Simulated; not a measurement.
# BaNa2: a trial structure relaxed

Aim: relax BaNa2 from this start, ThSi2 type (I4_1/amd, No. 141), and see where it ends.

Computed with an electronic-structure code (DFT PBE, scalar-relativistic, plane waves, PAW, unless a step's input says otherwise).

## 1. The system as given

The structure is tetragonal, space group I4_1/amd (No. 141). The conventional cell has a = 5.269 Å, b = 5.269 Å, c = 18.321 Å, α = 90.00°, β = 90.00°, γ = 90.00°. Na (site symmetry 2mm) has 3 Na at 3.04 to 3.06 Å as nearest neighbours. Ba (site symmetry -4m2) has 12 Na at 4.03 Å as nearest neighbours.

Structure file:

```
Na Ba
1.0
    -2.63462    2.63462    9.16050
     2.63462   -2.63462    9.16050
     2.63462    2.63462   -9.16050
Na Ba
4 2
Cartesian
  0.0000 0.0000 7.6307
  2.6346 0.0000 3.0504
  2.6346 0.0000 6.1101
  0.0000 0.0000 10.6903
  0.0000 0.0000 0.0000
  0.0000 2.6346 4.5802
```

## 2. A first look at the start

Input file input.yaml:

```yaml
crystal:
  lattice:
    - [-2.6346166669, 2.6346166669, 9.1604970198]
    - [2.6346166669, -2.6346166669, 9.1604970198]
    - [2.6346166669, 2.6346166669, -9.1604970198]
  atoms:
    - { symbol: Na, position: [0.4165, 0.4165, 0.0] }
    - { symbol: Na, position: [0.1665, 0.6665, 0.5] }
    - { symbol: Na, position: [0.3335, 0.8335, 0.5] }
    - { symbol: Na, position: [0.5835, 0.5835, 0.0] }
    - { symbol: Ba, position: [0.0, 0.0, 0.0] }
    - { symbol: Ba, position: [0.75, 0.25, 0.5] }
basis:
  ecutwfc: 420
kpoints:
  mp_grid: { grid: [6, 6, 6] }
hamiltonian:
  xc: pbe
scf:
  occupations: { method: gaussian, width: 0.1 }
  lower_state_search: "off"
output:
  forces: true
  stress: true
  eigenvalues: true
```

Run with:

```bash
> dft run input.yaml --threads 1 --pin off --max-ram 2560MiB --backend cpu --events-out ev --progress --plain --runs-dir out
```

Standard output, cut to the lines that bear on the results:

```text
Warning: RAYON_NUM_THREADS=1 ignored (pool sized by the plan → 1); use --threads N
[...]
Pseudopotentials: kind: paw
Pseudopotential: Na, paw, valence charge 9, recommended cutoff 420 eV (normal), Na.paw
Pseudopotential: Ba, paw, valence charge 10, recommended cutoff 420 eV (normal), Ba.paw
Functional definition: PBE
[...]
Crystal: 6 atoms, lattice volume = 254.340 Å³
Basis set: ecut = 420 eV, 5023 PW (Γ), FFT grids on a1+a3, a2+a3, a3, exchange–correlation on 72×72×144 points (8 copies of the dense FFT grid, shifted against one another)
Bands: 34, of which v1, the nominal top of the filled ones, is band 28 counted from 1 (27 counted from 0)
Symmetry: 16 space group operations
Space group: I41/amd (ITA 141), of the structure as read, at distance tolerance 6.3e-5 Å
k-points: 30 of 216
[...]
SCF iter   1: F=—  HF=-17844.242660 eV  |F-HF|=—  |Δ(HF+E_count)|=         —  Δρ=1.84e-3  dr2=1.96e-2  ethr=1.77e-3  ⟨swp⟩=9.1  Hψ=4890  notcnv=0
[...]
SCF iter   7: F=-17844.239435 eV  HF=-17844.239435 eV  |F-HF|=5.61e-9  |Δ(HF+E_count)|=   3.17e-7  Δρ=5.14e-6  dr2=7.70e-8  ethr=1.79e-10  ⟨swp⟩=7.5  Hψ=5276  notcnv=0
[...]
SCF converged after 7 iterations
Free energy (F): -17844.239435 eV
[...]
E sigma→0 (E₀):  -17844.226781 eV
Entropy (-TS):   -0.025308 eV (-4.218 meV/atom)
Fermi energy:    4.203412 eV
[...]
--- Forces (eV/Å), atoms counted from 1 ---
  atom   1  Na     0.00000000     0.00000000     0.01273101
  atom   2  Na    -0.00000000     0.00000000     0.01273101
  atom   3  Na    -0.00000000    -0.00000000    -0.01273101
  atom   4  Na     0.00000000     0.00000000    -0.01273101
  atom   5  Ba     0.00000000     0.00000000     0.00000000
  atom   6  Ba     0.00000000     0.00000000     0.00000000
[...]
--- Stress (GPa, compression-positive) ---
        1.256788      -0.000000       0.000000
       -0.000000       1.256788       0.000000
        0.000000      -0.000000       2.051813
  P = ⅓ Tr σ = 1.5218 GPa (15.218 kbar)
--- Band table (eV; the first three rows and the last of 30) ---
[...]
```

Wall time 26 s (1 thread of Arm Neoverse N1, shared host); peak memory 0.52 GiB.

Read-out: pressure 1.5 GPa, largest force 0.01 eV/Å, gap on this mesh none (metal). The gap decides the next run's mesh: 10×10×10 points.

## 3. Relaxing cell and atoms

Changes to input.yaml since step 2:

```diff
@@ -15,3 +15,3 @@
 kpoints:
-  mp_grid: { grid: [6, 6, 6] }
+  mp_grid: { grid: [10, 10, 10] }
 hamiltonian:
@@ -20,3 +20,2 @@
   occupations: { method: gaussian, width: 0.1 }
-  lower_state_search: "off"
 output:
@@ -25 +24,6 @@
   eigenvalues: true
+relax:
+  adjacent_minimum: "off"
+  f_tol: 0.01
+  max_steps: 80
+  cell: { stress_tol: 0.05 }
```

Run with:

```bash
> dft run input.yaml --threads 1 --pin off --max-ram 2560MiB --backend cpu --events-out ev --progress --plain --runs-dir out
```

Standard output:

```text
Warning: RAYON_NUM_THREADS=1 ignored (pool sized by the plan → 1); use --threads N
basis.fft_grid_basis auto: the FFT boxes are laid along the combinations [[1, 0, 1], [0, 1, 1], [0, 0, 1]] of the cell's own vectors, 5.269, 5.269 and 9.889 Å long. The dense box has 36×36×72 points. Along the cell's own vectors, as sized, it would have 72×72×72, 4.00 times as many. Of the 16 symmetry operations that the crystal satisfies within crystal.symmetry.tolerance (time reversal apart; of a slab, those that keep its plane) the dense box along the cell's own vectors carries 16, and the one as laid loses 12 of those. basis.fft_grid_basis: typed keeps the cell's own vectors: state it where this run's energies or levels are differenced outside the engine with another run's, or held beside a run that keeps those vectors.
Engine: dft, aarch64-unknown-linux-gnu
[... 4 set-up lines as earlier in the session ...]
  parameter kappa = 0.804
  parameter beta = 0.06672455060314922
  exchange = pbe_x(kappa = kappa, mu = beta*pi^2/3)
  correlation = pbe_c(beta = beta)
Crystal: 6 atoms, lattice volume = 254.340 Å³
Basis set: ecut = 420 eV, 5023 PW (Γ), FFT grids on a1+a3, a2+a3, a3, exchange–correlation on 72×72×144 points (8 copies of the dense FFT grid, shifted against one another)
Bands: 34, of which v1, the nominal top of the filled ones, is band 28 counted from 1 (27 counted from 0)
[... 2 set-up lines as earlier in the session ...]
k-points: 102 of 1000
Non-local potential: Na, projectors of the file, l = 0: 3, l = 1: 2, l = 2: 1
Non-local potential: Ba, projectors of the file, l = 0: 3, l = 1: 2, l = 2: 2, l = 3: 2
PAW form: soft (Blöchl's): semilocal exchange-correlation on the pseudo side does not see the compensation charge
PAW one-centre angular grid: Na, 110 points (default); XC on 64 Gauss nodes
PAW one-centre angular grid: Ba, 194 points (default); XC on 64 Gauss nodes
Initial density: superposition of atomic densities (neutral atoms: chi_scale 0, normalization atom), corrected by the library's trained network
Initial wavefunctions: pseudopotential atomic-orbital guess
Functional: x = pbe(κ = 0.804, μ = 0.2195149727645171), c = pbe(β = 0.06672455060314922)
SCF iter   1: F=—  HF=-17844.241806 eV  |F-HF|=—  |Δ(HF+E_count)|=         —  Δρ=1.73e-3  dr2=1.71e-2  ethr=1.77e-3  ⟨swp⟩=9.0  Hψ=16683  notcnv=0
preconditioner: auto → Kerker (q_TF=auto, 2.120 Å⁻¹)  [metal: Δε(μ)=0.010 eV  Ē_g=2.000 eV  σ=0.100 eV  W_gap=0.06  n_scr=42 (ndim 8)  ℏωp=6.6 eV  f_vac=0.000  D(μ)=4.65/eV (n_scr^D=24)]
SCF iter   2: F=—  HF=-17844.239686 eV  |F-HF|=—  |Δ(HF+E_count)|=   2.12e-3  Δρ=1.26e-3  dr2=9.44e-3  ethr=3.05e-5  ⟨swp⟩=2.2  Hψ=5601  notcnv=0
SCF iter   3: F=—  HF=-17844.239260 eV  |F-HF|=—  |Δ(HF+E_count)|=   4.26e-4  Δρ=5.51e-4  dr2=1.41e-3  ethr=1.69e-5  ⟨swp⟩=2.0  Hψ=3823  notcnv=0
SCF iter   4: F=—  HF=-17844.238921 eV  |F-HF|=—  |Δ(HF+E_count)|=   3.39e-4  Δρ=2.85e-4  dr2=2.38e-4  ethr=2.51e-6  ⟨swp⟩=2.2  Hψ=4453  notcnv=0
SCF iter   5: F=—  HF=-17844.238865 eV  |F-HF|=—  |Δ(HF+E_count)|=   5.53e-5  Δρ=8.87e-5  dr2=1.39e-5  ethr=4.25e-7  ⟨swp⟩=2.0  Hψ=5697  notcnv=0
SCF iter   6: F=—  HF=-17844.238866 eV  |F-HF|=—  |Δ(HF+E_count)|=   1.06e-6  Δρ=2.60e-5  dr2=1.24e-6  ethr=2.48e-8  ⟨swp⟩=3.0  Hψ=6246  notcnv=0
SCF iter   7: F=-17844.238867 eV  HF=-17844.238867 eV  |F-HF|=8.64e-9  |Δ(HF+E_count)|=   2.84e-7  Δρ=5.24e-6  dr2=6.97e-8  ethr=1.79e-10  ⟨swp⟩=7.5  Hψ=17851  notcnv=0
SCF 1 converged in 7 iterations: F = -17844.238867 eV  dr2 = 6.97e-8
relax step   1: F+E_penalty+E_count = -17844.23886665 eV  Δ(F+E_penalty+E_count) = +0.000e0 eV  max|allowed force component| = 1.448e-2 eV/Å  Δτ_max = 0.0000 Å  P = +1.523 GPa  Ω = 254.340 Å³  (7 SCF iters, dr2 threshold 1.00e-7 eV, accepted)
Crystal: 6 atoms, lattice volume = 265.438 Å³
Basis set: ecut = 420 eV, 5159 PW (Γ), FFT grids on a1+a3, a2+a3, a3, exchange–correlation on 72×72×144 points (8 copies of the dense FFT grid, shifted against one another)
Initial density: handed on by an earlier stage of this run
Initial wavefunctions: those handed on with the density
iter 1 solved again at ethr=3.33e-6 eV; its pass at ethr=3.10e-3 eV (dr2=1.86e-3 eV) is discarded
SCF iter   1: F=—  HF=-17844.333634 eV  |F-HF|=—  |Δ(HF+E_count)|=         —  Δρ=4.93e-4  dr2=1.87e-3  ethr=3.33e-6  ⟨swp⟩=2.1  Hψ=21542  notcnv=0
preconditioner: auto → Kerker (q_TF=auto, 2.105 Å⁻¹)  [metal: Δε(μ)=0.004 eV  Ē_g=1.957 eV  σ=0.100 eV  W_gap=0.02  n_scr=42 (ndim 8)  ℏωp=6.4 eV  f_vac=0.000  D(μ)=4.72/eV (n_scr^D=24)]
SCF iter   2: F=—  HF=-17844.333332 eV  |F-HF|=—  |Δ(HF+E_count)|=   3.02e-4  Δρ=3.26e-4  dr2=9.75e-4  ethr=3.33e-6  ⟨swp⟩=1.0  Hψ=3468  notcnv=0
SCF iter   3: F=—  HF=-17844.333024 eV  |F-HF|=—  |Δ(HF+E_count)|=   3.08e-4  Δρ=9.18e-5  dr2=5.72e-5  ethr=1.74e-6  ⟨swp⟩=2.0  Hψ=3891  notcnv=0
SCF iter   4: F=—  HF=-17844.332999 eV  |F-HF|=—  |Δ(HF+E_count)|=   2.42e-5  Δρ=3.28e-5  dr2=4.87e-6  ethr=1.02e-7  ⟨swp⟩=2.0  Hψ=5870  notcnv=0
SCF iter   5: F=-17844.333000 eV  HF=-17844.333000 eV  |F-HF|=6.63e-8  |Δ(HF+E_count)|=   2.48e-7  Δρ=6.46e-6  dr2=3.13e-7  ethr=1.07e-9  ⟨swp⟩=6.6  Hψ=19236  notcnv=0
SCF 2 converged in 5 iterations: F = -17844.333000 eV  dr2 = 3.13e-7
relax step   2: F+E_penalty+E_count = -17844.33299965 eV  Δ(F+E_penalty+E_count) = -9.413e-2 eV  max|allowed force component| = 1.131e-2 eV/Å  Δτ_max = 0.0053 Å  P = +0.985 GPa  Ω = 265.438 Å³  energy of the carried Pulay correction = -1.203e-4 eV  (5 SCF iters, dr2 threshold 6.00e-7 eV, accepted)
Crystal: 6 atoms, lattice volume = 287.962 Å³
Basis set: ecut = 420 eV, 5585 PW (Γ), FFT grids on a1+a3, a2+a3, a3, exchange–correlation on 72×72×144 points (8 copies of the dense FFT grid, shifted against one another)
iter 1 solved again at ethr=1.08e-5 eV; its pass at ethr=3.10e-3 eV (dr2=6.02e-3 eV) is discarded
SCF iter   1: F=—  HF=-17844.426197 eV  |F-HF|=—  |Δ(HF+E_count)|=         —  Δρ=8.46e-4  dr2=6.01e-3  ethr=1.08e-5  ⟨swp⟩=3.1  Hψ=24939  notcnv=0
preconditioner: auto → Kerker (q_TF=auto, 2.077 Å⁻¹)  [metal: Δε(μ)=0.005 eV  Ē_g=1.905 eV  σ=0.100 eV  W_gap=0.03  n_scr=42 (ndim 8)  ℏωp=6.2 eV  f_vac=0.000  D(μ)=4.78/eV (n_scr^D=24)]
SCF iter   2: F=—  HF=-17844.425355 eV  |F-HF|=—  |Δ(HF+E_count)|=   8.42e-4  Δρ=5.71e-4  dr2=3.26e-3  ethr=1.07e-5  ⟨swp⟩=1.0  Hψ=3468  notcnv=0
SCF iter   3: F=—  HF=-17844.424451 eV  |F-HF|=—  |Δ(HF+E_count)|=   9.04e-4  Δρ=1.14e-4  dr2=1.51e-4  ethr=5.83e-6  ⟨swp⟩=2.0  Hψ=3892  notcnv=0
SCF iter   4: F=—  HF=-17844.424450 eV  |F-HF|=—  |Δ(HF+E_count)|=   6.16e-7  Δρ=4.98e-5  dr2=1.12e-5  ethr=2.70e-7  ⟨swp⟩=2.1  Hψ=6361  notcnv=0
SCF iter   5: F=—  HF=-17844.424452 eV  |F-HF|=—  |Δ(HF+E_count)|=   1.56e-6  Δρ=1.40e-5  dr2=1.33e-6  ethr=2.00e-8  ⟨swp⟩=2.7  Hψ=6655  notcnv=0
SCF iter   6: F=-17844.424452 eV  HF=-17844.424452 eV  |F-HF|=3.19e-8  |Δ(HF+E_count)|=   2.42e-7  Δρ=3.88e-6  dr2=1.32e-7  ethr=1.07e-9  ⟨swp⟩=9.7  Hψ=20208  notcnv=0
SCF 3 converged in 6 iterations: F = -17844.424452 eV  dr2 = 1.32e-7
relax step   3: F+E_penalty+E_count = -17844.42445172 eV  Δ(F+E_penalty+E_count) = -9.145e-2 eV  max|allowed force component| = 7.935e-3 eV/Å  Δτ_max = 0.0133 Å  P = +0.134 GPa  Ω = 287.962 Å³  energy of the carried Pulay correction = -3.493e-4 eV  (6 SCF iters, dr2 threshold 6.00e-7 eV, accepted)
[... 10 lines left out ...]
relax step   4: F+E_penalty+E_count = -17844.43219166 eV  Δ(F+E_penalty+E_count) = -7.740e-3 eV  max|allowed force component| = 7.501e-3 eV/Å  Δτ_max = 0.0067 Å  P = -0.032 GPa  Ω = 293.260 Å³  energy of the carried Pulay correction = -4.004e-4 eV  (5 SCF iters, dr2 threshold 3.38e-7 eV, accepted)
[... 12 lines left out ...]
relax step   5: F+E_penalty+E_count = -17844.43841877 eV  Δ(F+E_penalty+E_count) = -6.227e-3 eV  max|allowed force component| = 1.084e-3 eV/Å  Δτ_max = 0.0161 Å  P = +0.049 GPa  Ω = 290.171 Å³  energy of the carried Pulay correction = -3.707e-4 eV  (6 SCF iters, dr2 threshold 4.10e-8 eV, accepted)
[... 13 lines left out ...]
relax step   6: F+E_penalty+E_count = -17844.44167230 eV  Δ(F+E_penalty+E_count) = -3.254e-3 eV  max|allowed force component| = 1.123e-3 eV/Å  Δτ_max = 0.0000 Å  P = +0.077 GPa  Ω = 290.171 Å³  stress off target by 1.16e-1 GPa  SCF on the basis re-selected at this cell (its energy is not comparable with the rows above)  (7 SCF iters)
[... 11 lines left out ...]
relax step   7: F+E_penalty+E_count = -17844.44261889 eV  Δ(F+E_penalty+E_count) = -9.466e-4 eV  max|allowed force component| = 3.355e-3 eV/Å  Δτ_max = 0.0044 Å  P = +0.012 GPa  Ω = 292.492 Å³  energy of the carried Pulay correction = -2.255e-5 eV  (5 SCF iters, dr2 threshold 3.35e-8 eV, accepted)
[... 12 lines left out ...]
relax step   8: F+E_penalty+E_count = -17844.44269183 eV  Δ(F+E_penalty+E_count) = -7.294e-5 eV  max|allowed force component| = 4.438e-3 eV/Å  Δτ_max = 0.0020 Å  P = -0.002 GPa  Ω = 292.990 Å³  energy of the carried Pulay correction = -2.771e-5 eV  (7 SCF iters, accepted)
iter 1 solved again at ethr=1.54e-7 eV; its pass at ethr=3.10e-3 eV (dr2=8.63e-5 eV) is discarded
SCF iter   1: F=—  HF=-17844.441672 eV  |F-HF|=—  |Δ(HF+E_count)|=         —  Δρ=1.63e-4  dr2=1.93e-6  ethr=1.54e-7  ⟨swp⟩=4.3  Hψ=27772  notcnv=0
preconditioner: auto → Kerker (q_TF=auto, 2.071 Å⁻¹)  [metal: Δε(μ)=0.001 eV  Ē_g=1.894 eV  σ=0.100 eV  W_gap=0.00  n_scr=50 (ndim 8)  ℏωp=6.1 eV  f_vac=0.000  D(μ)=4.53/eV (n_scr^D=24)]
SCF iter   2: F=—  HF=-17844.442440 eV  |F-HF|=—  |Δ(HF+E_count)|=   7.68e-4  Δρ=8.20e-5  dr2=4.24e-7  ethr=3.45e-9  ⟨swp⟩=2.0  Hψ=6282  notcnv=0
SCF iter   3: F=—  HF=-17844.442712 eV  |F-HF|=—  |Δ(HF+E_count)|=   2.72e-4  Δρ=4.87e-6  dr2=1.82e-8  ethr=7.58e-10  ⟨swp⟩=2.0  Hψ=6394  notcnv=0
SCF iter   4: F=—  HF=-17844.442712 eV  |F-HF|=—  |Δ(HF+E_count)|=   7.96e-7  Δρ=1.57e-6  dr2=1.09e-8  ethr=3.25e-11  ⟨swp⟩=2.0  Hψ=5719  notcnv=0
SCF iter   5: F=—  HF=-17844.442712 eV  |F-HF|=—  |Δ(HF+E_count)|=   6.08e-8  Δρ=3.41e-7  dr2=1.39e-9  ethr=1.95e-11  ⟨swp⟩=2.0  Hψ=3885  notcnv=0
SCF iter   6: F=-17844.442712 eV  HF=-17844.442712 eV  |F-HF|=2.55e-11  |Δ(HF+E_count)|=  2.55e-11  Δρ=8.63e-8  dr2=2.59e-11  ethr=1.00e-12  ⟨swp⟩=4.9  Hψ=14627  notcnv=0
SCF 9 converged in 6 iterations: F = -17844.442712 eV  dr2 = 2.59e-11
relax step   9: F+E_penalty+E_count = -17844.44271237 eV  Δ(F+E_penalty+E_count) = -2.054e-5 eV  max|allowed force component| = 4.440e-3 eV/Å  Δτ_max = 0.0000 Å  P = -0.003 GPa  Ω = 292.990 Å³  stress off target by 6.31e-3 GPa  SCF on the basis re-selected at this cell (its energy is not comparable with the rows above)  (6 SCF iters)
basis re-selected at this cell: Δ(F+E_penalty+E_count) = -2.054e-5 eV, ΔP = -0.001 GPa vs the last step (what re-selecting the basis moved, of the pressure what is left beyond the Pulay correction that the steps carried, after the strain that the cell walked since its last selection, with what the two solves' SCF thresholds leave and, on support functions, any second-order correction that the steps lacked; it is no measure of the basis error at this ecutwfc). This SCF's stress stands 6.31e-3 GPa from its target on what of the cell is left free (relax.cell.stress_tol is 5.00e-2 GPa) and its largest allowed force component is 4.44e-3 eV/Å (relax.f_tol is 1.00e-2 eV/Å): within both
SCF converged after 6 iterations
Free energy (F): -17844.442712 eV
Harris-Foulkes:  -17844.442712 eV  (|F-HF|=2.55e-11)
Internal energy: -17844.420039 eV  (E = F + TS)
E sigma→0 (E₀):  -17844.431376 eV
Entropy (-TS):   -0.022674 eV (-3.779 meV/atom)
Fermi energy:    3.343421 eV
--- Per-component energies (eV) ---
  E_band       = -1130.504846
  E_kinetic    = 812.087336
  E_local      = -6846.439003  (includes V_loc(G=0)·N_el)
  E_nonlocal   = 574.402996
  E_hartree    = 2511.747985
  E_xc         = -485.694107
  E_vxc        = -463.147897  (∫ρ·V_xc dr)
  E_paw        = -11504.015583  (= ΣΔE_a)
  E_vpaw       = -230.904313  (= ΣTr[D̂ρ^β])
  E_aug_tail   = -0.000130  (compensation charges beyond the density's cutoff)
  E_ewald      = -2906.509533
  E_smearing   = -0.022674  (= −TS)
  E_closure    = 0.000000  (closes the sum)
  Σ components = -17844.442712   (vs F -17844.442712, Δ=0.00e0)
--- Forces (eV/Å), atoms counted from 1 ---
  atom   1  Na     0.00000000     0.00000000     0.00443998
  atom   2  Na     0.00000000     0.00000000     0.00443998
  atom   3  Na     0.00000000     0.00000000    -0.00443998
  atom   4  Na     0.00000000     0.00000000    -0.00443998
  atom   5  Ba     0.00000000     0.00000000     0.00000000
  atom   6  Ba     0.00000000     0.00000000     0.00000000
  max |Σ_I F_I| component: 1.99e-17 eV/Å
--- Stress (GPa, compression-positive) ---
       -0.001215       0.000000       0.000000
        0.000000      -0.001215       0.000000
        0.000000       0.000000      -0.006310
  P = ⅓ Tr σ = -0.0029 GPa (-0.029 kbar)
--- Band table (eV; the first three rows and the last of 102) ---
  k-point 0: bands = ["-49.4819", "-49.4805", "-49.4772", "-49.4758", "-26.0769", "-26.0764", "-21.4402", "-21.4402", "-21.4273", "-21.4084", "-21.4014", "-21.4014", "-21.3995", "-21.3922", "-21.3922", "-21.3884", "-21.3884", "-21.3804", "-11.2275", "-11.2042", "-11.1974", "-11.1974", "-11.1963", "-11.1963", "0.2898", "1.6240", "1.9901", "3.7496", "3.7825", "3.8766", "4.8623", "4.8623", "4.8673", "4.8673"]
  k-point 1: bands = ["-49.4818", "-49.4804", "-49.4773", "-49.4759", "-26.0767", "-26.0762", "-21.4403", "-21.4397", "-21.4279", "-21.4076", "-21.4026", "-21.4012", "-21.4008", "-21.3925", "-21.3924", "-21.3886", "-21.3864", "-21.3801", "-11.2261", "-11.2046", "-11.2010", "-11.2003", "-11.2002", "-11.1998", "0.4199", "1.7662", "2.0378", "3.7293", "3.7736", "3.9042", "4.4305", "4.6284", "4.7861", "4.9718"]
  k-point 2: bands = ["-49.4814", "-49.4800", "-49.4776", "-49.4762", "-26.0761", "-26.0757", "-21.4402", "-21.4381", "-21.4295", "-21.4081", "-21.4054", "-21.4006", "-21.4004", "-21.3932", "-21.3931", "-21.3893", "-21.3832", "-21.3795", "-11.2226", "-11.2109", "-11.2104", "-11.2101", "-11.2086", "-11.2028", "0.7946", "2.1644", "2.1896", "3.6875", "3.6899", "3.7710", "3.7833", "4.5448", "4.6480", "4.6571"]
  k-point 101: bands = ["-49.4813", "-49.4813", "-49.4764", "-49.4764", "-26.0766", "-26.0766", "-21.4402", "-21.4402", "-21.4208", "-21.4208", "-21.4011", "-21.4011", "-21.3928", "-21.3928", "-21.3880", "-21.3880", "-21.3870", "-21.3870", "-11.2159", "-11.2159", "-11.1984", "-11.1984", "-11.1953", "-11.1953", "0.6966", "0.6966", "3.1874", "3.1874", "3.7149", "3.7149", "4.5586", "4.5586", "5.6040", "5.6040"]
--- Relaxed structure (7 steps of the walk, 7 accepted, 2 SCFs on fresh bases) ---
  F+E_penalty+E_count = -17844.44271237 eV   max|allowed force component| = 4.440e-3 eV/Å   (the final SCF, on the basis selected at the relaxed cell)
  cell:  # Å, volume = 292.9896 Å³
    - [-2.6634256192506895, 2.6634256192506895, 10.325498136035579]
    - [2.6634256192506895, -2.6634256192506895, 10.325498136035579]
    - [2.6634256192506895, 2.6634256192506895, -10.325498136035579]
  atoms:
    - { symbol: Na, position: [0.41889059841700704, 0.41889059841700704, 3.005461066425822e-35] }
    - { symbol: Na, position: [0.1688905984170072, 0.6688905984170073, 0.5] }
    - { symbol: Na, position: [0.3311094015829929, 0.8311094015829931, 0.5000000000000001] }
    - { symbol: Na, position: [0.5811094015829927, 0.5811094015829927, 2.72267413598455e-35] }
    - { symbol: Ba, position: [-3.945208686610332e-21, -3.945208686610341e-21, 8.816374945194272e-35] }
    - { symbol: Ba, position: [0.7500000000000001, 0.24999999999999994, 0.5000000000000001] }
```

Run time: 15 min. Hardware: 1 thread of Arm Neoverse N1, shared host; peak memory 0.94 GiB.

The steps of the relaxation:

```csv
step,E - E(step 1) (eV/cell),largest force component (eV/Å),pressure (GPa),volume (Å³)
1,0.0000,0.0145,1.52,254.34
2,-0.0941,0.0113,0.98,265.44
3,-0.1856,0.0079,0.13,287.96
4,-0.1933,0.0075,-0.03,293.26
5,-0.1996,0.0011,0.05,290.17
6,-0.2028,0.0011,0.08,290.17
7,-0.2038,0.0034,0.01,292.49
8,-0.2038,0.0044,0.00,292.99
9,-0.2038,0.0044,0.00,292.99
```

Step 1 is the start. Steps 6, 9 each repeat the geometry before them on a plane-wave basis chosen anew, so the energy can jump there without any move.

Lengths and angles in the start's conventional setting:

|  | before | after | change |
| --- | --- | --- | --- |
| a (Å) | 5.269 | 5.327 | +1.1 % |
| b (Å) | 5.269 | 5.327 | +1.1 % |
| c (Å) | 18.321 | 20.651 | +12.7 % |
| volume (Å³/atom) | 42.39 | 48.83 | +15.2 % |
| shortest distance (Å) | 3.042 | 3.222 | +5.9 % |
| space group (0.01 Å) | I4_1/amd | I4_1/amd | same |

Forces and stress were held to the start's 16 operations: a distortion of lower symmetry was not tested.

(Continued in part 2 of 2.)
